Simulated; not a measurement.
# 3 CH3OH + 4 HCOOH in a periodic box: molecular dynamics, part 3 of 3

Purpose: to see how the packed molecules move, order and perhaps react. The start is relaxed first. Runs: 300 steps of 0.5 fs under a Langevin thermostat at 250 K; 200 steps of 0.75 fs under a Nosé-Hoover thermostat at 250 K. The molecules were packed at random to 1.141 g/cm³.

DFT PBE+D3(BJ), plane waves, PAW, scalar-relativistic, no spin polarisation. Earlier steps stand in the parts before.

## Step 10: Snapshots as a file

Extended XYZ, with forces in eV/Å:

```xyz
38
Lattice="7.415 0.000 0.000 0.000 7.415 0.000 0.000 0.000 7.415" Properties=species:S:1:pos:R:3:forces:R:3 pbc="T T T" time_fs=50.2 T=225 dE=-0.0776
C     3.513    3.756    6.853    1.731   -0.706    0.000
O     3.402    2.442    7.425   -0.770    1.007    0.434
H     4.195    3.611    5.997   -0.376    0.380   -0.025
H     2.902    2.633    8.248    0.278   -0.626    0.151
H     2.598    4.234    6.572   -1.068   -0.029   -0.559
H     3.982    4.479    7.532    0.329   -0.070    0.272
C     1.942    2.728    3.867    3.009   -0.471    1.742
O     3.151    2.805    3.073   -0.180   -0.281   -0.060
H     1.419    1.943    3.412   -0.891   -1.779    0.146
H     3.581    3.632    3.319    0.175    0.547    0.095
H     2.192    2.690    5.003   -0.572   -0.671   -1.726
H     1.377    3.566    3.722   -1.565    2.701   -0.430
C     6.739    5.035    4.927   -0.212    0.198   -0.418
O     7.359    5.766    3.782   -0.486   -0.634    1.148
H     7.212    4.054    5.106    0.055    0.178   -0.622
H     6.654    6.330    3.364    0.287   -0.157    0.317
H     6.896    5.571    5.870   -0.057    0.420   -0.148
H     5.656    4.894    4.744    0.416    0.111   -0.016
O     1.919    7.082    4.963   -0.166   -0.097    0.216
C     3.140    6.620    4.787    0.148   -2.091   -1.081
O     3.420    5.572    4.161   -0.417    1.171    0.563
H     1.172    6.478    4.548    0.703    0.495   -0.241
H     3.965    7.175    5.255   -0.340    0.545    0.189
O     4.954   -0.673    0.581   -0.927   -0.108   -0.322
C     4.664    0.023    1.677    0.445   -0.759   -0.640
O     5.483    0.122    2.584   -0.326    0.691    0.600
H     5.857   -1.068    0.649    0.491    0.312    0.041
H     3.622    0.409    1.604    0.616    0.210    0.430
O     6.193    3.136    2.490   -0.073    0.844    0.015
C     6.880    3.169    1.342    0.098   -1.025    0.770
O     7.204    2.172    0.707   -0.028    0.270   -0.095
H     5.888    2.254    2.794    0.054   -0.462   -0.485
H     7.214    4.196    1.099   -0.347   -0.130   -0.089
O     1.473    7.713    1.398   -0.804   -0.670    0.282
C     1.158    6.453    1.149    0.995   -0.851    0.394
O     0.164    5.998    0.605   -0.740    0.581   -0.226
H     0.644    8.287    1.292    0.263    0.216   -0.565
H     1.907    5.702    1.500    0.254    0.737   -0.057
38
Lattice="7.415 0.000 0.000 0.000 7.415 0.000 0.000 0.000 7.415" Properties=species:S:1:pos:R:3:forces:R:3 pbc="T T T" time_fs=99.8 T=208 dE=-0.0662
C     3.496    3.605    6.774   -0.385    1.067   -1.145
O     3.400    2.556    7.686   -0.587    0.186    0.678
H     3.989    3.159    5.900   -0.092    0.239   -0.282
H     2.900    2.883    8.478    0.661   -0.406    0.050
H     2.464    4.015    6.432    1.321   -0.458    0.448
H     4.157    4.484    7.065   -0.626   -0.668    0.201
C     2.129    2.466    3.859   -2.495    2.664   -2.693
O     3.141    2.825    2.903    0.481    0.865    0.296
H     1.439    1.791    3.276    0.628    0.211    1.143
H     3.509    3.700    3.201   -0.262   -0.676   -0.244
H     2.578    2.091    4.717    0.376   -1.075    1.729
H     1.506    3.447    4.081    0.941   -1.756   -0.024
C     6.731    5.305    4.942   -0.964   -1.221    0.648
O     7.405    5.824    3.829    0.483    0.137   -1.088
H     6.976    4.238    5.044    0.229   -0.122   -0.093
H     6.806    6.398    3.314   -0.248    0.361   -0.039
H     7.097    5.781    5.866   -0.531    0.236   -0.079
H     5.627    5.279    4.763    0.630    0.494    0.411
O     1.952    6.969    4.878    0.766   -0.388    0.172
C     3.141    6.365    4.775   -0.913    1.910    1.235
O     3.377    5.454    4.038    0.559   -1.875   -1.474
H     1.238    6.456    4.310    0.235    0.397    0.295
H     3.923    6.795    5.442   -0.367    0.170    0.001
O     5.020   -0.626    0.736   -0.335   -0.053   -1.044
C     4.743    0.063    1.813    1.517   -0.430   -0.576
O     5.617    0.320    2.643   -0.307    0.401    0.798
H     6.025   -0.635    0.573   -0.270   -0.330    0.466
H     3.728    0.392    1.785   -0.984    0.425    0.608
O     5.966    3.101    2.329    1.384    0.792   -1.307
C     6.794    3.037    1.226   -2.198    0.128    1.190
O     7.109    1.993    0.691    0.665   -0.061   -0.253
H     5.689    2.198    2.606    0.089   -0.463   -0.047
H     6.975    4.053    0.805    0.221   -0.187    0.409
O     1.614    7.758    1.436   -0.992   -0.714   -0.175
C     1.072    6.556    1.260    0.492    0.275   -0.858
O     0.048    6.274    0.646   -0.129    0.260   -0.098
H     0.962    8.441    1.062    0.163   -0.139    0.048
H     1.667    5.723    1.594    0.844   -0.198    0.691
38
Lattice="7.415 0.000 0.000 0.000 7.415 0.000 0.000 0.000 7.415" Properties=species:S:1:pos:R:3:forces:R:3 pbc="T T T" time_fs=150.0 T=174 dE=-0.1703
C     3.565    3.627    6.895   -0.008   -1.112   -0.289
O     3.395    2.478    7.740   -0.303    0.726   -0.035
H     3.865    3.334    5.870   -0.064   -0.381    0.276
H     3.009    2.842    8.593    0.727   -0.484   -0.294
H     2.595    4.109    6.782   -0.137    0.691    0.035
H     4.367    4.276    7.255   -0.074    0.498    0.268
C     2.061    2.389    3.704    2.659   -2.743   -0.367
O     3.178    2.985    3.015   -0.739   -0.449   -0.560
H     1.391    1.858    3.023    0.009    0.097   -0.231
H     3.259    3.909    3.323    0.058    0.180    0.019
H     2.558    1.581    4.357   -1.212    1.126   -0.331
H     1.507    3.082    4.233   -1.135    1.580    1.483
C     6.607    5.375    4.869    2.464    0.086   -0.493
O     7.334    6.075    3.778    0.481   -1.674    1.230
H     7.163    4.415    5.043   -0.155    0.855    0.245
H     6.713    6.703    3.405   -0.635    1.042   -0.571
H     6.607    6.052    5.741   -0.208   -0.498    0.007
H     5.668    5.063    4.508   -1.527   -0.084   -0.375
O     2.041    6.769    5.031    0.662    0.918    1.234
C     3.194    6.243    4.768    0.312   -1.655   -1.762
O     3.361    5.396    3.859    0.100    1.334    1.003
H     1.320    6.496    4.390   -0.829   -0.368   -0.444
H     4.069    6.564    5.358   -0.388    0.316    0.301
O     4.951   -0.544    0.992   -0.201   -0.593   -1.088
C     4.753    0.231    2.011    0.809   -0.408    0.871
O     5.679    0.475    2.822   -1.369    0.370   -0.266
H     5.921   -0.798    0.874    0.012    0.242    0.254
H     3.692    0.565    2.080    0.669    0.123    0.081
O     5.869    3.017    2.189    0.659    2.399   -1.367
C     6.605    3.034    1.065    0.747   -1.589    1.188
O     7.139    2.026    0.570   -0.571    1.059    0.039
H     5.760    2.154    2.608    0.043   -1.330    0.172
H     6.831    4.061    0.723   -0.375   -0.072   -0.089
O     1.594    7.713    1.384   -0.073    0.049   -0.932
C     1.242    6.489    1.070    0.069   -1.532    1.060
O     0.167    6.085    0.628   -0.144    0.605   -0.378
H     0.985    8.374    0.926   -0.217    0.013    0.401
H     1.998    5.723    1.399   -0.117    0.664   -0.292
```

On run 2: Against a set 250 K the second half averages 252 K with a spread of 43 K (in equilibrium 38 atoms would scatter by about 34 K, over a far longer run). A thermostat time of 5 fs is as short as the fastest vibrations or shorter, so the thermostat can drive swings of its own. The conserved energy strays from its start by at most 0.28 meV/atom, 0.9 % of the mean kinetic energy, which is good for a step of 0.75 fs. Over the second half H atoms stand 0.7 Å (root mean square) from where they began, and the farthest move is 1.5 Å.

## Step 11: Results

What follows sums up all 3 parts.

```
                                     quantity                                    value
                      relaxation of the start  14 moves, 2.565 eV lower, not converged
                                run 1: length                      300 steps of 0.5 fs
      run 1: temperature, first and last step                            243 and 260 K
              run 1: temperature, second half            mean 261 K, from 194 to 320 K
         run 1: potential energy, second half  +20 meV/atom from this run's first step
 run 1: mean square displacement, second half             H 0.300, O 0.102, C 0.074 Å²
                                run 2: length                     200 steps of 0.75 fs
      run 2: temperature, first and last step                            250 and 174 K
              run 2: temperature, second half            mean 252 K, from 174 to 353 K
         run 2: potential energy, second half   -3 meV/atom from this run's first step
run 2: largest change of the conserved energy                            0.28 meV/atom
 run 2: mean square displacement, second half             H 0.442, C 0.168, O 0.141 Å²
```

In words: Mean temperatures of the second halves: 261 K, 252 K. In the last run: over the second half H atoms stand 0.7 Å (root mean square) from where they began, and the farthest move is 1.5 Å. Averages from a run of 150 fs with 38 atoms are rough. The nuclei move classically, without zero-point motion, which matters most for hydrogen.

Run times: 3 timed runs behind this (inputs of 38 atoms; 1 unconverged or failed) lasted 54 s to 13 min of wall time each, on one thread of Arm Neoverse V1. Launch command: `dft run input.yaml --threads 1 --pin off --max-ram 3072MiB --backend cpu --events-out ev --progress --plain --runs-dir out`. The hosts were shared with other jobs. The program was a development build.
